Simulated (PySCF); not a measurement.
**[Pb(SH)3]−: how settings move a single point**

Which settings matter for [Pb(SH)3]−? Each run alters one on purpose. The structure is generated, not taken from experiment.

Method: TPSS, Pb def2-SVP with ECP60, S def2-SVP, H def2-SVP; scalar-relativistic core potentials, no spin–orbit coupling; program: PySCF 2.14.0.

5 further runs of the same task are left out: 2 for a known fault of the program, 1 that didn't finish, 2 set aside as unsound or not needed.

## Step 1: Starting geometry

7 atoms, charge -1, spin multiplicity 1.

Bond lengths: Pb1–S2 2.704 Å, Pb1–S4 2.703 Å, Pb1–S6 2.704 Å, S2–H3 1.360 Å, S4–H5 1.361 Å, S6–H7 1.360 Å. Angles: S2–Pb1–S4 97.7°, S2–Pb1–S6 98.5°, S4–Pb1–S6 98.7°, Pb1–S2–H3 90.7°, Pb1–S4–H5 90.9°, Pb1–S6–H7 90.5°.

Coordinates:

```
Pb   -0.0092   -0.0104    0.6040
S     2.3299   -0.3835   -0.7006
H     2.9299    0.5645    0.0688
S    -0.8064    2.2102   -0.7144
H    -1.8946    2.3266    0.0940
S    -1.5015   -1.8320   -0.7249
H    -1.0480   -2.8181    0.0953
```

Formal oxidation states: Pb +2. An earlier session relaxed this geometry at TPSS, Pb def2-SVP with ECP60, S def2-SVP, H def2-SVP (singlet, point group C1).

The sound run used a (50, 194) grid (finer on f atoms), a threshold of 1e-8 and at most 55 cycles, and ended at -1389.059836 Eh.

## Step 2: Try 1

Contents of run.py (the lines that set the calculation):

```python
mol = gto.M(atom='''
Pb    -0.01031    -0.01166     0.67654
S      2.60951    -0.42950    -0.78464
H      3.28150     0.63229     0.07710
S     -0.90319     2.47542    -0.80007
H     -2.12199     2.60573     0.10524
S     -1.68171    -2.05184    -0.81185
H     -1.17381    -3.15630     0.10674''',
    basis={'Pb': 'def2-SVP', 'S': 'def2-SVP', 'H': 'def2-SVP'},
    ecp={'Pb': 'def2-SVP'},
    charge=-1, spin=0)
mf = dft.RKS(mol, xc='TPSS')
mf.grids.atom_grid = (50, 194)
mf = mf.density_fit()  # fitting sets: Pb def2-universal-JKFIT, S def2-universal-JKFIT, H def2-universal-JKFIT
mf.conv_tol = 1e-08; mf.max_cycle = 55
mf.kernel(dm0)  # dm0: free metal ions and neutral atoms
```

Launch:

```sh
OMP_NUM_THREADS=2 python run.py
```

The program printed:

```text
init E= -1427.74013767863
  HOMO = 0.115233095974358  LUMO = 0.131310514271609  gap/eV = 0.43749
cycle= 1 E= -1383.30683929013  delta_E= 44.4  |g|= 4.16  |ddm|= 8.21
  HOMO = 0.137296891834298  LUMO = 0.213101086498752  gap/eV = 2.06274
cycle= 2 E= -1332.69279056609  delta_E= 50.6  |g|= 6.95  |ddm|=   26
  HOMO = -0.18234000167783  LUMO = -0.175524527937212  gap/eV = 0.18546
cycle= 3 E= -1384.84347145421  delta_E= -52.2  |g|= 2.87  |ddm|= 25.3
  HOMO = 0.0253004270932414  LUMO = 0.0740201073319495  gap/eV = 1.32573
cycle= 4 E= -1388.76535177656  delta_E= -3.92  |g|= 0.789  |ddm|= 6.54
  HOMO = 0.0102957854028591  LUMO = 0.0513328433490522  gap/eV = 1.11668
cycle= 5 E= -1387.6501343248  delta_E= 1.12  |g|= 1.65  |ddm|= 3.34
  HOMO = -0.0111460363589616  LUMO = 0.0418961409222315  gap/eV = 1.44335
cycle= 6 E= -1388.84298987573  delta_E= -1.19  |g|= 0.586  |ddm|= 2.83
  HOMO = -0.0191477799497235  LUMO = 0.0578444998396435  gap/eV = 2.09507
cycle= 7 E= -1388.97639061738  delta_E= -0.133  |g|= 0.266  |ddm|= 1.35
  HOMO = -0.0230943227361934  LUMO = 0.0611282383598003  gap/eV = 2.29181
cycle= 8 E= -1388.99515959027  delta_E= -0.0188  |g|= 0.16  |ddm|= 0.549
  HOMO = -0.0324454387470632  LUMO = 0.0609552595237869  gap/eV = 2.54156
cycle= 9 E= -1389.00536126229  delta_E= -0.0102  |g|= 0.0485  |ddm|= 0.297
  HOMO = -0.0377855672660647  LUMO = 0.0617009386857622  gap/eV = 2.70717
cycle= 10 E= -1389.00649314555  delta_E= -0.00113  |g|= 0.0166  |ddm|= 0.102
  HOMO = -0.0368989681723321  LUMO = 0.0628134436948264  gap/eV = 2.71331
cycle= 11 E= -1389.00657789257  delta_E= -8.47e-05  |g|= 0.0085  |ddm|= 0.0323
  HOMO = -0.0370955464063071  LUMO = 0.0630582409434861  gap/eV = 2.72532
cycle= 12 E= -1389.00660765656  delta_E= -2.98e-05  |g|= 0.00239  |ddm|= 0.0112
  HOMO = -0.037201010298553  LUMO = 0.0631788764660456  gap/eV = 2.73148
cycle= 13 E= -1389.0066100257  delta_E= -2.37e-06  |g|= 0.000691  |ddm|= 0.00488
  HOMO = -0.0371688544068331  LUMO = 0.0631737037575211  gap/eV = 2.73046
cycle= 14 E= -1389.00661027149  delta_E= -2.46e-07  |g|= 0.000107  |ddm|= 0.00144
  HOMO = -0.0371731517956358  LUMO = 0.0631677530638395  gap/eV = 2.73042
cycle= 15 E= -1389.00661027667  delta_E= -5.18e-09  |g|= 3.98e-05  |ddm|= 0.000232
  HOMO = -0.0371700534595296  LUMO = 0.0631685868411205  gap/eV = 2.73035
Extra cycle  E= -1389.00661027591  delta_E= 7.6e-10  |g|= 5.85e-05  |ddm|= 0.000133
converged SCF energy = -1389.00661027591
```

Run time: 5 s. Hardware: 2 threads of Arm Neoverse V2, shared host.

Changed: the scale of all coordinates (1.12). It converges in 15 cycles, +1.448 eV from the sound run, with a largest force component of 2.21 eV/Å. The setting is unsound, so these numbers aren't the compound's.

## Step 3: Try 2

Contents of run.py (the lines that set the calculation):

```python
mol = gto.M(atom='''
Pb    -0.00920    -0.01041     0.60405
S      2.32992    -0.38348    -0.70057
H      2.92991     0.56455     0.06884
S     -0.80642     2.21019    -0.71435
H     -1.89463     2.32655     0.09396
S     -1.50152    -1.83200    -0.72487
H     -1.04805    -2.81813     0.09531''',
    basis={'Pb': 'def2-SVP', 'S': 'def2-SVP', 'H': 'def2-SVP'},
    ecp={'Pb': 'def2-SVP'},
    charge=-1, spin=0)
mf = dft.RKS(mol, xc='TPSS')
mf.grids.atom_grid = (50, 194)
mf = mf.density_fit()  # fitting sets: Pb def2-universal-JKFIT, S def2-universal-JKFIT, H def2-universal-JKFIT
mf.conv_tol = 1e-08; mf.max_cycle = 55
mf.kernel(dm0)  # dm0: smeared density
```

Launch:

```sh
OMP_NUM_THREADS=2 python run.py
```

The program printed:

```text
init E= -1388.9768141728
  HOMO = -0.0304856392100682  LUMO = 0.116780097087114  gap/eV = 4.00730
cycle= 1 E= -1389.05729346386  delta_E= -0.0805  |g|= 0.0763  |ddm|= 0.458
  HOMO = -0.0195765403339352  LUMO = 0.111375084357317  gap/eV = 3.56338
cycle= 2 E= -1389.04800005966  delta_E= 0.00929  |g|= 0.171  |ddm|= 0.408
  HOMO = -0.0248378762046792  LUMO = 0.116326440486172  gap/eV = 3.84128
cycle= 3 E= -1389.05982952182  delta_E= -0.0118  |g|= 0.0043  |ddm|= 0.271
  HOMO = -0.0254218114788522  LUMO = 0.11590843906953  gap/eV = 3.84579
cycle= 4 E= -1389.05983456868  delta_E= -5.05e-06  |g|= 0.00217  |ddm|= 0.00909
  HOMO = -0.0252596330946444  LUMO = 0.116165923599549  gap/eV = 3.84839
cycle= 5 E= -1389.05983613472  delta_E= -1.57e-06  |g|= 0.000346  |ddm|= 0.00393
  HOMO = -0.0252630076524877  LUMO = 0.116150575868099  gap/eV = 3.84806
cycle= 6 E= -1389.0598361765  delta_E= -4.18e-08  |g|= 7.19e-05  |ddm|= 0.000582
  HOMO = -0.0252662007719556  LUMO = 0.116144909256789  gap/eV = 3.84799
cycle= 7 E= -1389.05983617787  delta_E= -1.37e-09  |g|= 4.05e-05  |ddm|= 0.000172
  HOMO = -0.0252660401508872  LUMO = 0.116145227171577  gap/eV = 3.84800
Extra cycle  E= -1389.05983617603  delta_E= 1.84e-09  |g|= 7.76e-05  |ddm|= 0.000218
converged SCF energy = -1389.05983617603
```

Run time: 3.4 s. Hardware: 2 threads of Arm Neoverse V2, shared host.

Changed: the starting guess (smeared density). It converges in 7 cycles, at the sound run's energy within 0.001 eV, with a largest force component of 0.00 eV/Å. The result survives the change.

## Step 4: Try 3

run.py (the lines that set the calculation), as its differences from that of step 3:

```diff
@@ -12,5 +12,5 @@
 mf = dft.RKS(mol, xc='TPSS')
-mf.grids.atom_grid = (50, 194)
+mf.grids.atom_grid = (30, 86)
 mf = mf.density_fit()  # fitting sets: Pb def2-universal-JKFIT, S def2-universal-JKFIT, H def2-universal-JKFIT
 mf.conv_tol = 1e-08; mf.max_cycle = 55
-mf.kernel(dm0)  # dm0: smeared density
+mf.kernel(dm0)  # dm0: free metal ions and neutral atoms
```

Launch:

```sh
OMP_NUM_THREADS=2 python run.py
```

The program printed:

```text
init E= -1428.08502642148
  HOMO = 0.112138073425147  LUMO = 0.146562777201175  gap/eV = 0.93674
cycle= 1 E= -1385.06573558502  delta_E=   43  |g|= 3.82  |ddm|= 6.83
  HOMO = 0.168400919652073  LUMO = 0.185465817745946  gap/eV = 0.46436
cycle= 2 E= -1356.92978315396  delta_E= 28.1  |g|= 9.98  |ddm|= 14.2
  HOMO = -0.170014749327613  LUMO = 0.0893728229285507  gap/eV = 7.05830
cycle= 3 E= -1387.6421147545  delta_E= -30.7  |g|=    2  |ddm|= 10.7
  HOMO = 0.03612401185436  LUMO = 0.165905541030631  gap/eV = 3.53154
cycle= 4 E= -1388.89564794491  delta_E= -1.25  |g|= 0.696  |ddm|= 4.33
  HOMO = -0.0313171040042047  LUMO = 0.0980569085156229  gap/eV = 3.52045
cycle= 5 E= -1389.02199192151  delta_E= -0.126  |g|= 0.267  |ddm|= 1.53
  HOMO = -0.0257080726091154  LUMO = 0.116827225028825  gap/eV = 3.87858
cycle= 6 E= -1389.0485696511  delta_E= -0.0266  |g|= 0.0358  |ddm|= 0.439
  HOMO = -0.0254191723570746  LUMO = 0.116081698184323  gap/eV = 3.85043
cycle= 7 E= -1389.04894339071  delta_E= -0.000374  |g|= 0.00955  |ddm|= 0.059
  HOMO = -0.0251781313674061  LUMO = 0.116295035982146  gap/eV = 3.84968
cycle= 8 E= -1389.04895775467  delta_E= -1.44e-05  |g|= 0.00657  |ddm|= 0.0259
  HOMO = -0.0252322505191884  LUMO = 0.116248571443555  gap/eV = 3.84989
cycle= 9 E= -1389.04897525719  delta_E= -1.75e-05  |g|= 0.00105  |ddm|= 0.0133
  HOMO = -0.0253075682798301  LUMO = 0.116198138148527  gap/eV = 3.85057
cycle= 10 E= -1389.04897567589  delta_E= -4.19e-07  |g|= 0.000179  |ddm|= 0.00185
  HOMO = -0.0253079204015277  LUMO = 0.116204676954737  gap/eV = 3.85075
cycle= 11 E= -1389.04897568707  delta_E= -1.12e-08  |g|= 2.88e-05  |ddm|= 0.000279
  HOMO = -0.0253078504523889  LUMO = 0.116202976712364  gap/eV = 3.85071
cycle= 12 E= -1389.04897568742  delta_E= -3.44e-10  |g|= 5.29e-06  |ddm|= 5.29e-05
  HOMO = -0.0253074186449497  LUMO = 0.116203525913033  gap/eV = 3.85071
Extra cycle  E= -1389.04897568739  delta_E= 2.34e-11  |g|= 7.81e-06  |ddm|= 2.28e-05
converged SCF energy = -1389.04897568739
```

It took 3 s on 2 threads of Arm Neoverse V2, shared host.

Changed: the integration grid, to (30, 86). It converges in 12 cycles, +0.296 eV from the sound run, with a largest force component of 0.05 eV/Å. The setting is unsound, so these numbers aren't the compound's.

## Step 5: Try 4

run.py (the lines that set the calculation), as its differences from that of step 4:

```diff
@@ -12,5 +12,5 @@
 mf = dft.RKS(mol, xc='TPSS')
-mf.grids.atom_grid = (30, 86)
+mf.grids.atom_grid = (50, 194)
 mf = mf.density_fit()  # fitting sets: Pb def2-universal-JKFIT, S def2-universal-JKFIT, H def2-universal-JKFIT
-mf.conv_tol = 1e-08; mf.max_cycle = 55
-mf.kernel(dm0)  # dm0: free metal ions and neutral atoms
+mf.conv_tol = 1e-08; mf.max_cycle = 90
+mf.kernel(dm0)  # dm0: core Hamiltonian
```

Launch:

```sh
OMP_NUM_THREADS=2 python run.py
```

The program printed:

```text
init E= -1366.16202149524
  HOMO = 0.699193370235332  LUMO = 0.729955572576213  gap/eV = 0.83708
cycle= 1 E= -1335.99872099621  delta_E= 30.2  |g|= 9.12  |ddm|= 37.7
  HOMO = -1.75869090342196  LUMO = -1.62511870049082  gap/eV = 3.63468
cycle= 2 E= -1354.08413644917  delta_E= -18.1  |g|= 7.73  |ddm|= 36.4
  HOMO = -0.16039611039624  LUMO = -0.157805267680336  gap/eV = 0.07050
cycle= 3 E= -1374.17636737215  delta_E= -20.1  |g|= 5.14  |ddm|= 15.9
  HOMO = -0.0555911976695431  LUMO = -0.0148492085468993  gap/eV = 1.10865
cycle= 4 E= -1345.0298690482  delta_E= 29.1  |g|= 9.54  |ddm|= 15.2
  HOMO = -0.00158194872582129  LUMO = 0.0184319056467494  gap/eV = 0.54460
cycle= 5 E= -1382.4608249043  delta_E= -37.4  |g|= 3.03  |ddm|= 11.9
  HOMO = 0.0311708387225517  LUMO = 0.0555062522135869  gap/eV = 0.66220
cycle= 6 E= -1385.06205196279  delta_E= -2.6  |g|= 2.56  |ddm|= 8.59
  HOMO = -0.00454791302468138  LUMO = 0.0134134587069525  gap/eV = 0.48875
cycle= 7 E= -1386.39893934605  delta_E= -1.34  |g|= 2.03  |ddm|=  7.8
  HOMO = -0.0396023134238216  LUMO = 0.109853544107292  gap/eV = 4.06690
cycle= 8 E= -1388.89163692351  delta_E= -2.49  |g|= 0.632  |ddm|= 5.61
  HOMO = 0.00395205983522473  LUMO = 0.096352729405394  gap/eV = 2.51435
cycle= 9 E= -1388.85842625352  delta_E= 0.0332  |g|= 0.714  |ddm|= 1.96
  HOMO = -0.0179072179812608  LUMO = 0.11904065448136  gap/eV = 3.72654
cycle= 10 E= -1389.05298115736  delta_E= -0.195  |g|= 0.128  |ddm|= 1.22
  HOMO = -0.0233332105607284  LUMO = 0.114457988968163  gap/eV = 3.74949
cycle= 11 E= -1389.05785897074  delta_E= -0.00488  |g|= 0.065  |ddm|= 0.227
  HOMO = -0.0251593821638843  LUMO = 0.11610954894122  gap/eV = 3.84412
cycle= 12 E= -1389.05959160692  delta_E= -0.00173  |g|= 0.0223  |ddm|= 0.114
  HOMO = -0.0251418729627185  LUMO = 0.116373601451309  gap/eV = 3.85083
cycle= 13 E= -1389.05979730687  delta_E= -0.000206  |g|= 0.00898  |ddm|= 0.0557
  HOMO = -0.0251636624684282  LUMO = 0.116252309541933  gap/eV = 3.84812
cycle= 14 E= -1389.05983367425  delta_E= -3.64e-05  |g|= 0.00242  |ddm|= 0.0185
  HOMO = -0.0252708262910358  LUMO = 0.116117282463769  gap/eV = 3.84737
cycle= 15 E= -1389.05983607562  delta_E= -2.4e-06  |g|= 0.000494  |ddm|= 0.00474
  HOMO = -0.0252595901293061  LUMO = 0.116154673709739  gap/eV = 3.84808
cycle= 16 E= -1389.05983616713  delta_E= -9.15e-08  |g|= 0.000176  |ddm|= 0.00102
  HOMO = -0.0252660419622409  LUMO = 0.116144666506589  gap/eV = 3.84798
cycle= 17 E= -1389.05983617828  delta_E= -1.12e-08  |g|= 2.69e-05  |ddm|= 0.000273
  HOMO = -0.0252661097850108  LUMO = 0.116145195373642  gap/eV = 3.84800
cycle= 18 E= -1389.05983617853  delta_E= -2.51e-10  |g|= 6.4e-06  |ddm|= 4.9e-05
  HOMO = -0.0252663571274531  LUMO = 0.116144927680625  gap/eV = 3.84800
Extra cycle  E= -1389.05983617853  delta_E= -2.5e-12  |g|= 7.15e-06  |ddm|= 2.45e-05
converged SCF energy = -1389.05983617853
```

Run time: 6 s. Hardware: 2 threads of Arm Neoverse V2, shared host.

Changed: the starting guess (bare core Hamiltonian); the cycle limit is 90. It converges in 18 cycles, at the sound run's energy within 0.001 eV, with a largest force component of 0.00 eV/Å. The result survives the change.

## Step 6: Results

| run | changed | ending | energy change (eV) | cycles | time | usable |
| --- | --- | --- | --- | --- | --- | --- |
| 1 | the scale of all coordinates | converged | +1.448 | 15 | 5 s | no |
| 2 | the starting guess | converged | 0.000 | 7 | 3.4 s | yes |
| 3 | the integration grid | converged | +0.296 | 12 | 3 s | no |
| 4 | the starting guess | converged | 0.000 | 18 | 6 s | yes |

2 of 4 altered runs give a usable result. 2 ended normally with numbers unfit to quote.
